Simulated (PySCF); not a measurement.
# BeSi (triplet): basis, grid and Hamiltonian, part 2 of 2

PySCF 2.14.0; each run moves one setting of the base script, with the edits that it forces. The steps go on from the part before.

**6. Density fitting weigend**

Variant 4 changes density fitting: def2-universal-jkfit → weigend.

The input, input.py:

```python
from pyscf import gto, scf, cc

mol = gto.M(
    atom='Be 0 0 0; Si 0 0 2.386',
    basis='def2-svp',
    charge=0,
    spin=2,
    verbose=4,
)
mf = scf.UHF(mol)
mf = mf.density_fit(auxbasis='weigend')
mf.kernel()
mycc = cc.CCSD(mf)
mycc.kernel()
mf.dip_moment()
print('orbital energies (hartree):', [e[max(0, n-3):n+3].round(4) for e, n in zip(mf.mo_energy, mol.nelec)])
```

Command:

```
$ OMP_NUM_THREADS=1 python input.py
```

Output:

```text
[... 15 set-up lines left out, the same as in an earlier log ...]
number of NR pGTOs = 55
number of NR cGTOs = 27
[... 19 set-up lines left out, the same as in an earlier log ...]
auxbasis = weigend
init E= -301.342636344555
[... the frontier-level lines of each cycle are left out ...]

cycle= 1 E= -301.448884103646  delta_E= -0.106  |g|= 0.0952  |ddm|= 1.08
cycle= 2 E= -301.461516995594  delta_E= -0.0126  |g|= 0.0334  |ddm|= 0.257
cycle= 3 E= -301.463063609005  delta_E= -0.00155  |g|= 0.0137  |ddm|= 0.0942
cycle= 4 E= -301.463762890604  delta_E= -0.000699  |g|= 0.00856  |ddm|= 0.0507
cycle= 5 E= -301.464147988328  delta_E= -0.000385  |g|= 0.00913  |ddm|= 0.0237
cycle= 6 E= -301.463878855592  delta_E= 0.000269  |g|= 0.00844  |ddm|= 0.0163
cycle= 7 E= -301.46292731107  delta_E= 0.000952  |g|= 0.00376  |ddm|= 0.105
cycle= 8 E= -301.46289696811  delta_E= 3.03e-05  |g|= 0.000916  |ddm|= 0.0434
cycle= 9 E= -301.462895932533  delta_E= 1.04e-06  |g|= 0.000266  |ddm|= 0.0103
cycle= 10 E= -301.462896145673  delta_E= -2.13e-07  |g|= 8.03e-05  |ddm|= 0.00159
cycle= 11 E= -301.462896167222  delta_E= -2.15e-08  |g|= 2.9e-05  |ddm|= 0.00055
cycle= 12 E= -301.462896169383  delta_E= -2.16e-09  |g|= 1.15e-05  |ddm|= 0.000212
cycle= 13 E= -301.462896170192  delta_E= -8.09e-10  |g|= 5.74e-06  |ddm|= 7.56e-05
Extra cycle  E= -301.462896170333  delta_E= -1.41e-10  |g|= 4.17e-06  |ddm|= 1.95e-05
converged SCF energy = -301.462896170333  <S^2> = 2.0256093  2S+1 = 3.0170246

******** <class 'pyscf.cc.dfuccsd.UCCSD'> ********
CC2 = 0
CCSD nocc = (np.int64(10), np.int64(8)), nmo = (27, 27)
max_cycle = 50
direct = 0
conv_tol = 1e-07
conv_tol_normt = 1e-06
diis_space = 6
diis_start_cycle = 0
diis_start_energy_diff = 1e+09
Init t2, MP2 energy = -0.0928719544894783
Init E_corr(UCCSD) = -0.0928719545358409
cycle = 1  E_corr(UCCSD) = -0.110606263382727  dE = -0.0177343088  norm(t1,t2) = 0.0982297
cycle = 2  E_corr(UCCSD) = -0.117540330234361  dE = -0.00693406685  norm(t1,t2) = 0.0502039
cycle = 3  E_corr(UCCSD) = -0.123204058247413  dE = -0.00566372801  norm(t1,t2) = 0.0320783
cycle = 4  E_corr(UCCSD) = -0.123748755131953  dE = -0.000544696885  norm(t1,t2) = 0.0130503
cycle = 5  E_corr(UCCSD) = -0.123743473352295  dE = 5.28177966e-06  norm(t1,t2) = 0.00975139
cycle = 6  E_corr(UCCSD) = -0.124095876966706  dE = -0.000352403614  norm(t1,t2) = 0.0055925
cycle = 7  E_corr(UCCSD) = -0.124073630797714  dE = 2.2246169e-05  norm(t1,t2) = 0.00280657
cycle = 8  E_corr(UCCSD) = -0.12415145748049  dE = -7.78266828e-05  norm(t1,t2) = 0.00165647
cycle = 9  E_corr(UCCSD) = -0.124169265046016  dE = -1.78075655e-05  norm(t1,t2) = 0.000849149
cycle = 10  E_corr(UCCSD) = -0.124176779397163  dE = -7.51435115e-06  norm(t1,t2) = 0.000521106
cycle = 11  E_corr(UCCSD) = -0.124167365182406  dE = 9.41421476e-06  norm(t1,t2) = 0.000292476
cycle = 12  E_corr(UCCSD) = -0.124167668355519  dE = -3.03173112e-07  norm(t1,t2) = 0.000152721
cycle = 13  E_corr(UCCSD) = -0.124167711678786  dE = -4.33232668e-08  norm(t1,t2) = 9.798e-05
cycle = 14  E_corr(UCCSD) = -0.124169687967682  dE = -1.9762889e-06  norm(t1,t2) = 5.02264e-05
cycle = 15  E_corr(UCCSD) = -0.12416925544965  dE = 4.32518031e-07  norm(t1,t2) = 2.97512e-05
cycle = 16  E_corr(UCCSD) = -0.124168264019817  dE = 9.91429834e-07  norm(t1,t2) = 1.56593e-05
cycle = 17  E_corr(UCCSD) = -0.124167971030694  dE = 2.92989123e-07  norm(t1,t2) = 5.99693e-06
cycle = 18  E_corr(UCCSD) = -0.124168004971089  dE = -3.39403947e-08  norm(t1,t2) = 3.64138e-06
cycle = 19  E_corr(UCCSD) = -0.12416810464579  dE = -9.96747012e-08  norm(t1,t2) = 2.16465e-06
cycle = 20  E_corr(UCCSD) = -0.124168119076923  dE = -1.44311333e-08  norm(t1,t2) = 9.65422e-07
UCCSD converged
E(UCCSD) = -301.5870642894103  E_corr = -0.124168119076923
Dipole moment(X, Y, Z, Debye):  0.00000, -0.00000, -2.84320
orbital energies (hartree): [array([-0.3289, -0.2746, -0.2746, -0.0239,  0.0482,  0.0482]), array([-3.8485, -0.4989, -0.3028, -0.0142,  0.0293,  0.0293])]
```

Run time: 3.9 s. Hardware: 1 thread of Intel Xeon Platinum 8488C, shared host.

This run: E(SCF) = -301.462896 Eh (+50.5353 eV from the base), 13 cycles, E(CCSD) − E(SCF) = -0.12417 Eh, ⟨S²⟩ = 2.026, μ = 2.84 D (of the SCF density).

The weigend set is made for the Coulomb term alone, and here it fits exchange too. Fitting should move the energy by under a millihartree an atom: this set doesn't cover the cores, and the row isn't comparable.

**7. Density fitting auto**

Variant 5 changes density fitting: def2-universal-jkfit → auto.

The input, input.py:

```python
from pyscf import gto, scf, cc

mol = gto.M(
    atom='Be 0 0 0; Si 0 0 2.386',
    basis='def2-svp',
    charge=0,
    spin=2,
    verbose=4,
)
mf = scf.UHF(mol)
mf = mf.density_fit()
mf.kernel()
mycc = cc.CCSD(mf)
mycc.kernel()
mf.dip_moment()
print('orbital energies (hartree):', [e[max(0, n-3):n+3].round(4) for e, n in zip(mf.mo_energy, mol.nelec)])
```

Command:

```
$ OMP_NUM_THREADS=1 python input.py
```

Output:

```text
[... 36 set-up lines left out, the same as in an earlier log ...]
auxbasis = def2-svp-jkfit
init E= -303.219343531706
[... the frontier-level lines of each cycle are left out ...]

cycle= 1 E= -303.308139417666  delta_E= -0.0888  |g|= 0.0839  |ddm|= 1.02
cycle= 2 E= -303.31881031223  delta_E= -0.0107  |g|= 0.0297  |ddm|= 0.206
cycle= 3 E= -303.320349243808  delta_E= -0.00154  |g|= 0.0128  |ddm|= 0.0914
cycle= 4 E= -303.321041560501  delta_E= -0.000692  |g|= 0.00922  |ddm|= 0.0463
cycle= 5 E= -303.321452676118  delta_E= -0.000411  |g|= 0.00995  |ddm|= 0.0231
cycle= 6 E= -303.320950134241  delta_E= 0.000503  |g|= 0.00864  |ddm|= 0.0291
cycle= 7 E= -303.320039249048  delta_E= 0.000911  |g|= 0.00358  |ddm|= 0.106
cycle= 8 E= -303.320033277697  delta_E= 5.97e-06  |g|= 0.000935  |ddm|= 0.0374
cycle= 9 E= -303.320033147216  delta_E= 1.3e-07  |g|= 0.000279  |ddm|= 0.0093
cycle= 10 E= -303.320033373464  delta_E= -2.26e-07  |g|= 8.15e-05  |ddm|= 0.00185
cycle= 11 E= -303.320033390298  delta_E= -1.68e-08  |g|= 2.55e-05  |ddm|= 0.000515
cycle= 12 E= -303.320033390675  delta_E= -3.77e-10  |g|= 6.79e-06  |ddm|= 0.000194
Extra cycle  E= -303.320033390783  delta_E= -1.08e-10  |g|= 3.76e-06  |ddm|= 2.77e-05
converged SCF energy = -303.320033390783  <S^2> = 2.0265635  2S+1 = 3.017657

******** <class 'pyscf.cc.dfuccsd.UCCSD'> ********
CC2 = 0
CCSD nocc = (np.int64(10), np.int64(8)), nmo = (27, 27)
max_cycle = 50
direct = 0
conv_tol = 1e-07
conv_tol_normt = 1e-06
diis_space = 6
diis_start_cycle = 0
diis_start_energy_diff = 1e+09
Init t2, MP2 energy = -0.0904388061676399
Init E_corr(UCCSD) = -0.0904388061904607
cycle = 1  E_corr(UCCSD) = -0.108737098275148  dE = -0.0182982921  norm(t1,t2) = 0.0994595
cycle = 2  E_corr(UCCSD) = -0.115762898725961  dE = -0.00702580045  norm(t1,t2) = 0.0513479
cycle = 3  E_corr(UCCSD) = -0.121674373846526  dE = -0.00591147512  norm(t1,t2) = 0.0330592
cycle = 4  E_corr(UCCSD) = -0.122232520197587  dE = -0.000558146351  norm(t1,t2) = 0.0136371
cycle = 5  E_corr(UCCSD) = -0.122249484409845  dE = -1.69642123e-05  norm(t1,t2) = 0.010229
cycle = 6  E_corr(UCCSD) = -0.122635183984291  dE = -0.000385699574  norm(t1,t2) = 0.00596552
cycle = 7  E_corr(UCCSD) = -0.122613988421809  dE = 2.11955625e-05  norm(t1,t2) = 0.00305173
cycle = 8  E_corr(UCCSD) = -0.122702475121651  dE = -8.84866998e-05  norm(t1,t2) = 0.00183638
cycle = 9  E_corr(UCCSD) = -0.122720634047294  dE = -1.81589256e-05  norm(t1,t2) = 0.000944634
cycle = 10  E_corr(UCCSD) = -0.12273214598703  dE = -1.15119397e-05  norm(t1,t2) = 0.000578303
cycle = 11  E_corr(UCCSD) = -0.122722531537438  dE = 9.61444959e-06  norm(t1,t2) = 0.000339396
cycle = 12  E_corr(UCCSD) = -0.122721458840304  dE = 1.07269713e-06  norm(t1,t2) = 0.000176704
cycle = 13  E_corr(UCCSD) = -0.12272093579386  dE = 5.23046444e-07  norm(t1,t2) = 0.000115019
cycle = 14  E_corr(UCCSD) = -0.12272363413064  dE = -2.69833678e-06  norm(t1,t2) = 6.0163e-05
cycle = 15  E_corr(UCCSD) = -0.122723599061932  dE = 3.50687087e-08  norm(t1,t2) = 3.41261e-05
cycle = 16  E_corr(UCCSD) = -0.122722768360275  dE = 8.30701656e-07  norm(t1,t2) = 1.87703e-05
cycle = 17  E_corr(UCCSD) = -0.122722359097762  dE = 4.09262513e-07  norm(t1,t2) = 6.71116e-06
cycle = 18  E_corr(UCCSD) = -0.122722321161551  dE = 3.79362113e-08  norm(t1,t2) = 3.67852e-06
cycle = 19  E_corr(UCCSD) = -0.122722387587031  dE = -6.64254801e-08  norm(t1,t2) = 2.00153e-06
cycle = 20  E_corr(UCCSD) = -0.122722413315866  dE = -2.57288354e-08  norm(t1,t2) = 1.0051e-06
cycle = 21  E_corr(UCCSD) = -0.122722421865514  dE = -8.54964755e-09  norm(t1,t2) = 5.02734e-07
UCCSD converged
E(UCCSD) = -303.4427558126489  E_corr = -0.122722421865514
Dipole moment(X, Y, Z, Debye):  0.00000,  0.00000, -2.99179
orbital energies (hartree): [array([-0.3291, -0.2795, -0.2795, -0.0255,  0.0474,  0.0474]), array([-4.216 , -0.4948, -0.303 , -0.016 ,  0.0285,  0.0285])]
```

Run time: 3.3 s. Hardware: 1 thread of Intel Xeon Platinum 8488C, shared host.

Outcome: E(SCF) = -303.320033 Eh (no change), 12 cycles, E(CCSD) − E(SCF) = -0.12272 Eh, ⟨S²⟩ = 2.027, μ = 2.99 D (of the SCF density).

**8. Side by side**

This closing draws on all 2 parts.

| run | E(SCF) (hartree) | from base (eV) | cycles | gap, α spin (eV) | SCF dipole (D) | functions | after the SCF |
| --- | --- | --- | --- | --- | --- | --- | --- |
| base | -303.320033 | 0 | 12 | 6.91 | 2.99 | 27 | CCSD correlation -3.339 eV |
| Cartesian functions on | -303.324333 | -0.1170 | 12 | 6.91 | 2.98 | 28 | CCSD correlation -3.511 eV |
| 6-311g** | -303.436027 | -3.1564 | 13 | 6.99 | 2.93 | 44 | CCSD correlation -7.046 eV |
| aug-cc-pvdz | -303.437865 | -3.2064 | 15 | 6.90 | 2.78 | 50 | CCSD correlation -3.603 eV |
| density fitting weigend | -301.462896 | +50.5353 | 13 | 6.82 | 2.84 | 27 | CCSD correlation -3.379 eV |
| density fitting auto | -303.320033 | 0.0000 | 12 | 6.91 | 2.99 | 27 | CCSD correlation -3.339 eV |

Wall time on 1 thread of Intel Xeon Platinum 8488C, shared host, start-up included: base 3.5 s; Cartesian functions on 3.4 s; 6-311g** 9.8 s; aug-cc-pvdz 20 s; density fitting weigend 3.9 s; density fitting auto 3.3 s.

What this shows: With density fitting auto the SCF ends at the base energy. 6-311g** (44 functions) gives an energy 3.16 eV lower than def2-svp (27). aug-cc-pvdz (50 functions) gives an energy 3.21 eV lower than def2-svp (27). The dearest run is “aug-cc-pvdz”, at 20 s against 3.5 s.
